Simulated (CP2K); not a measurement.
# C5H10O2 (isovaleric acid) at MNDOD

Aim: the energy difference between two shapes of C5H10O2 (isovaleric acid) at MNDOD, from 2 runs. 

The results are computed with CP2K 2026.2.

3 further runs of the same task are left out: 3 set aside as unsound or not needed.

**1. Starting point**

The species is C5H10O2 (17 atoms), meant as a singlet with charge 0. As SMILES, `CC(C)CC(=O)O`. The shape is that of a GFN2-xTB optimisation. This is one conformer, not always the lowest.

Bond lengths: C1–C2 1.526 Å, C2–C3 1.526 Å, C2–C4 1.539 Å, C4–C5 1.505 Å, C5–O6 1.201 Å, C5–O7 1.341 Å, C1–H8 1.088 Å, C1–H9 1.087 Å, C1–H10 1.088 Å, C2–H11 1.095 Å, C3–H12 1.087 Å, C3–H13 1.088 Å, C3–H14 1.087 Å, C4–H15 1.090 Å, C4–H16 1.091 Å, O7–H17 0.970 Å. Some angles: C1–C2–C3 110.6°, C1–C2–C4 109.9°, C3–C2–C4 110.5°, C2–C4–C5 111.0°, C4–C5–O6 126.1°, C4–C5–O7 111.7°, O6–C5–O7 122.2°, C1–C2–H11 108.8°, C3–C2–H11 109.1°, C4–C2–H11 108.0°.

**2. Energy and gradient at MNDOD**

Contents of mol.inp:

```
&GLOBAL
  PROJECT mol
  RUN_TYPE ENERGY_FORCE
  PRINT_LEVEL MEDIUM
&END
&FORCE_EVAL
  METHOD Quickstep
  &DFT
    &QS
      METHOD MNDOD
      EPS_DEFAULT 1.0E-10
      &SE
        &COULOMB
          CUTOFF [angstrom] 50
          RC_RANGE [angstrom] 0
        &END
        &EXCHANGE
          CUTOFF [angstrom] 50
          RC_RANGE [angstrom] 0
        &END
      &END
    &END
    &POISSON
      PERIODIC NONE
      POISSON_SOLVER ANALYTIC
    &END
    &SCF
      SCF_GUESS ATOMIC
      EPS_SCF 1.0E-06
      MAX_SCF 150
      ADDED_MOS 4
      &DIAGONALIZATION
        ALGORITHM STANDARD
      &END
      &MIXING
        METHOD DIRECT_P_MIXING
        ALPHA 0.4
      &END
    &END
    &PRINT
      &MOMENTS
        PERIODIC F
        REFERENCE COM
        MAX_MOMENT 1
      &END
      &MO ON
        ENERGIES T
        OCCUPATION_NUMBERS T
        NDIGITS 6
        &EACH
          QS_SCF 0
        &END
        ADD_LAST NUMERIC
      &END
      &HIRSHFELD OFF
      &END
    &END
  &END
  &SUBSYS
    &CELL
      ABC 15.7 16.7 17.2
      PERIODIC NONE
    &END
    &COORD
      C     -0.112230    -1.604720    -1.165560
      C      0.276250    -0.481700    -0.208530
      C      1.176990     0.531450    -0.908960
      C     -0.989570     0.207150     0.332080
      C     -0.646760     1.190470     1.417960
      O     -0.712920     2.387240     1.336960
      O     -0.233650     0.572160     2.534120
      H     -0.722300    -2.350460    -0.661020
      H      0.778560    -2.095240    -1.550740
      H     -0.676570    -1.208960    -2.007200
      H      0.815910    -0.913410     0.640950
      H      1.451260     1.339640    -0.234990
      H      0.664650     0.964210    -1.765550
      H      2.087670     0.051250    -1.259280
      H     -1.500460     0.736450    -0.472310
      H     -1.654740    -0.546790     0.756000
      H     -0.002090     1.221250     3.216080
    &END
    &TOPOLOGY
      &CENTER_COORDINATES
      &END
    &END
  &END
  &PRINT
    &FORCES ON
    &END
  &END
&END
```

Command:

```console
$ OMP_NUM_THREADS=1 cp2k.psmp mol.inp > mol.out
```

The log of the run:

```text
CP2K| version string:                                       CP2K version 2026.2
[...]
 GLOBAL| Method name                                                        CP2K
[...]
 GLOBAL| Run type                                                   ENERGY_FORCE
[...]
                             - Atoms:                                         17
[...]
                             - Spherical basis functions:                     38
[...]
 Number of electrons:                                                         42
[...]
     1 P_Mix/Diag. 0.40E+00    0.0     0.71100129       -39.6469580339 -3.96E+01
[...]
    16 DIIS/Diag.  0.11E-06    0.0     0.00000016       -52.4251312168 -2.57E-12
  *** SCF run converged in    16 steps ***
  Core-core repulsion energy [eV]:                           4293.54896686588290
  Core Hamiltonian energy [eV]:                             -2252.39914787583712
  Two-electron integral energy [eV]:                        -6935.42037652075032
  Electronic energy [eV]:                                   -5720.10933613621182
  Total energy [eV]:                                        -1426.56036927032937
  Atomic reference energy [eV]:                              1422.11426669194680
  Heat of formation [kcal/mol]:                              -102.52956929771655
[...]
 SE_DIPOLE| Moment [Debye]         -0.23855617       1.54427180      -0.02728221
 SE_DIPOLE| Derivative [a.u.]       0.00000000       0.00000000       0.00000000
 ENERGY| Total FORCE_EVAL ( QS ) energy [hartree]            -52.425131216787463
 FORCES| Atomic forces [hartree/bohr]
 FORCES|   Atom     x               y               z               |f|
 FORCES|      1  2.82233372E-03  1.24297941E-03  4.04023670E-03   5.08272348E-03
 FORCES|      2 -8.15904420E-03  4.14722566E-03 -9.76528012E-03   1.33839523E-02
 FORCES|      3  9.76035961E-04 -4.24183492E-03  1.51978056E-03   4.61037337E-03
 FORCES|      4  7.00404522E-03 -6.24723764E-03 -2.73155433E-03   9.77476427E-03
 FORCES|      5 -6.54077792E-03 -5.13569279E-02 -1.09489743E-02   5.29168768E-02
 FORCES|      6 -3.66976595E-03  7.26335380E-02  3.96512046E-03   7.28341967E-02
 FORCES|      7  1.26765003E-02  2.46419595E-02  4.57283316E-02   5.34696189E-02
 FORCES|      8 -9.23815787E-03 -1.36455938E-02  6.54944824E-03   1.77324861E-02
 FORCES|      9  1.31706289E-02 -1.05388335E-02 -6.99013610E-03   1.82590931E-02
 FORCES|     10 -9.88756239E-03  2.61784137E-03 -1.55203337E-02   1.85875696E-02
 FORCES|     11  1.08287806E-02 -9.69742564E-03  1.01328555E-02   1.77194050E-02
 FORCES|     12  8.89603905E-03  1.28128370E-02  8.11637085E-03   1.75836225E-02
 FORCES|     13 -4.89680075E-03  9.39059310E-03 -1.55096768E-02   1.87806275E-02
[...]
```

It took 0.29 s on 1 thread of Arm Neoverse V1, shared host.

**3. The distorted shape at the same level**

Contents of qs.inp:

```
&FORCE_EVAL
    METHOD Quickstep
    &DFT
        &QS
            METHOD MNDOD
            EPS_DEFAULT 1.0E-10
            &SE
                &COULOMB
                    CUTOFF [angstrom] 50
                    RC_RANGE [angstrom] 0
                &END COULOMB
                &EXCHANGE
                    CUTOFF [angstrom] 50
                    RC_RANGE [angstrom] 0
                &END EXCHANGE
            &END SE
        &END QS
        &POISSON
            PERIODIC NONE
            POISSON_SOLVER ANALYTIC
        &END POISSON
        &SCF
            SCF_GUESS ATOMIC
            EPS_SCF 1.0E-06
            MAX_SCF 150
            ADDED_MOS 4
            &DIAGONALIZATION
                ALGORITHM STANDARD
            &END DIAGONALIZATION
            &MIXING
                METHOD DIRECT_P_MIXING
                ALPHA 0.4
            &END MIXING
        &END SCF
        &PRINT
            &MOMENTS
                PERIODIC F
                REFERENCE COM
                MAX_MOMENT 1
            &END MOMENTS
            &MO ON
                ENERGIES T
                OCCUPATION_NUMBERS T
                NDIGITS 6
                &EACH
                    QS_SCF 0
                &END EACH
                ADD_LAST NUMERIC
            &END MO
            &HIRSHFELD OFF
            &END HIRSHFELD
        &END PRINT
    &END DFT
    &SUBSYS
        &CELL
            ABC 15.7 16.8 17.2
            PERIODIC NONE
        &END CELL
        &COORD
            C     -0.107821    -1.632311    -1.151265
            C      0.300881    -0.489494    -0.201277
            C      1.198671     0.517216    -0.925543
            C     -0.966009     0.217056     0.325328
            C     -0.624440     1.211428     1.381362
            O     -0.700127     2.421175     1.345007
            O     -0.237652     0.604645     2.534970
            H     -0.727707    -2.331463    -0.679611
            H      0.773551    -2.131140    -1.549641
            H     -0.677620    -1.232628    -2.014506
            H      0.802771    -0.937043     0.634511
            H      1.417847     1.288822    -0.222779
            H      0.691051     0.994736    -1.780932
            H      2.060176     0.047190    -1.257724
            H     -1.513571     0.750802    -0.500493
            H     -1.618926    -0.561265     0.755100
            H      0.007150     1.233289     3.207231
        &END COORD
        &TOPOLOGY
            &CENTER_COORDINATES
            &END CENTER_COORDINATES
        &END TOPOLOGY
    &END SUBSYS
    &PRINT
        &FORCES ON
        &END FORCES
    &END PRINT
&END FORCE_EVAL

&GLOBAL
    PROJECT qs
    RUN_TYPE ENERGY_FORCE
    PRINT_LEVEL MEDIUM
&END GLOBAL
```

Command:

```console
$ OMP_NUM_THREADS=1 cp2k.psmp qs.inp > qs.out
```

The log of the run:

```text
CP2K| version string:                                       CP2K version 2026.2
[...]
 GLOBAL| Method name                                                        CP2K
[...]
 GLOBAL| Run type                                                   ENERGY_FORCE
[...]
                             - Atoms:                                         17
[...]
                             - Spherical basis functions:                     38
[...]
 Number of electrons:                                                         42
[...]
     1 P_Mix/Diag. 0.40E+00    0.0     0.70562376       -39.6440001903 -3.96E+01
[...]
    18 DIIS/Diag.  0.12E-06    0.0     0.00000029       -52.4193814005 -5.40E-13
  *** SCF run converged in    18 steps ***
  Core-core repulsion energy [eV]:                           4284.77320870413951
  Core Hamiltonian energy [eV]:                             -2253.05090288614656
  Two-electron integral energy [eV]:                        -6916.25242925990733
  Electronic energy [eV]:                                   -5711.17711751610022
  Total energy [eV]:                                        -1426.40390881196049
  Atomic reference energy [eV]:                              1422.11426669194680
  Heat of formation [kcal/mol]:                               -98.92150512783427
[...]
 SE_DIPOLE| Moment [Debye]         -0.30623163       1.64972007       0.19434803
 SE_DIPOLE| Derivative [a.u.]       0.00000000       0.00000000       0.00000000
 ENERGY| Total FORCE_EVAL ( QS ) energy [hartree]            -52.419381400490067
 FORCES| Atomic forces [hartree/bohr]
 FORCES|   Atom     x               y               z               |f|
 FORCES|      1  1.44905220E-02  3.49973877E-02 -2.11651503E-02   4.33907359E-02
 FORCES|      2 -2.70965621E-02  2.66346552E-03 -3.60977774E-02   4.52146797E-02
 FORCES|      3 -4.42646583E-02  4.14553490E-03  4.76910707E-03   4.47134187E-02
 FORCES|      4 -7.40500285E-03 -5.30533729E-03 -2.25465177E-02   2.43171983E-02
 FORCES|      5 -4.44968460E-03 -2.43747477E-02  2.15305671E-02   3.28251936E-02
 FORCES|      6 -2.04580382E-03  4.22032665E-02 -1.23925354E-03   4.22709920E-02
 FORCES|      7  5.23684996E-03  1.49882434E-02  1.53418597E-02   2.20781498E-02
 FORCES|      8 -2.73703604E-02 -3.65085736E-02  2.41562398E-02   5.16288340E-02
 FORCES|      9  1.30720342E-02 -9.96053903E-03 -5.09793241E-03   1.72069559E-02
 FORCES|     10 -1.16189305E-03  2.38702372E-04 -4.71690838E-03   4.86376387E-03
 FORCES|     11  2.12376643E-02 -1.31941857E-02  2.33813343E-02   3.42317355E-02
 FORCES|     12  1.85422325E-02  2.90992737E-02  1.77250490E-02   3.87912294E-02
 FORCES|     13 -2.21453343E-03  1.49396658E-03 -7.04082423E-03   7.53055777E-03
[...]
```

It took 0.3 s on 1 thread of Arm Neoverse V1, shared host.

**4. What came out**

Level: MNDOD.

| quantity | value |
| --- | --- |
| first shape: total energy | -52.42513 Eh |
| first shape: dipole moment | 1.56 D |
| first shape: HOMO energy | -11.48 eV |
| first shape: LUMO energy | 1.03 eV |
| first shape: HOMO–LUMO gap | 12.51 eV |
| first shape: heat of formation at this unrelaxed shape | -102.5 kcal/mol |
| first shape: largest force on an atom | 3.745 eV/Å |
| distorted shape: total energy | -52.41938 Eh |
| distorted shape: dipole moment | 1.69 D |
| distorted shape: HOMO energy | -11.53 eV |
| distorted shape: LUMO energy | 0.92 eV |
| distorted shape: HOMO–LUMO gap | 12.45 eV |
| distorted shape: heat of formation at this unrelaxed shape | -98.9 kcal/mol |
| distorted shape: largest force on an atom | 3.180 eV/Å |
| energy change with the atoms displaced | 0.156 eV |

In words: With the atoms displaced the energy rises by 0.16 eV (15.1 kJ/mol). The first shape isn't relaxed at this level, so the change isn't measured from a minimum. The largest force (first shape) is 3.75 eV/Å: the shape isn't a stationary point for this species at this level.
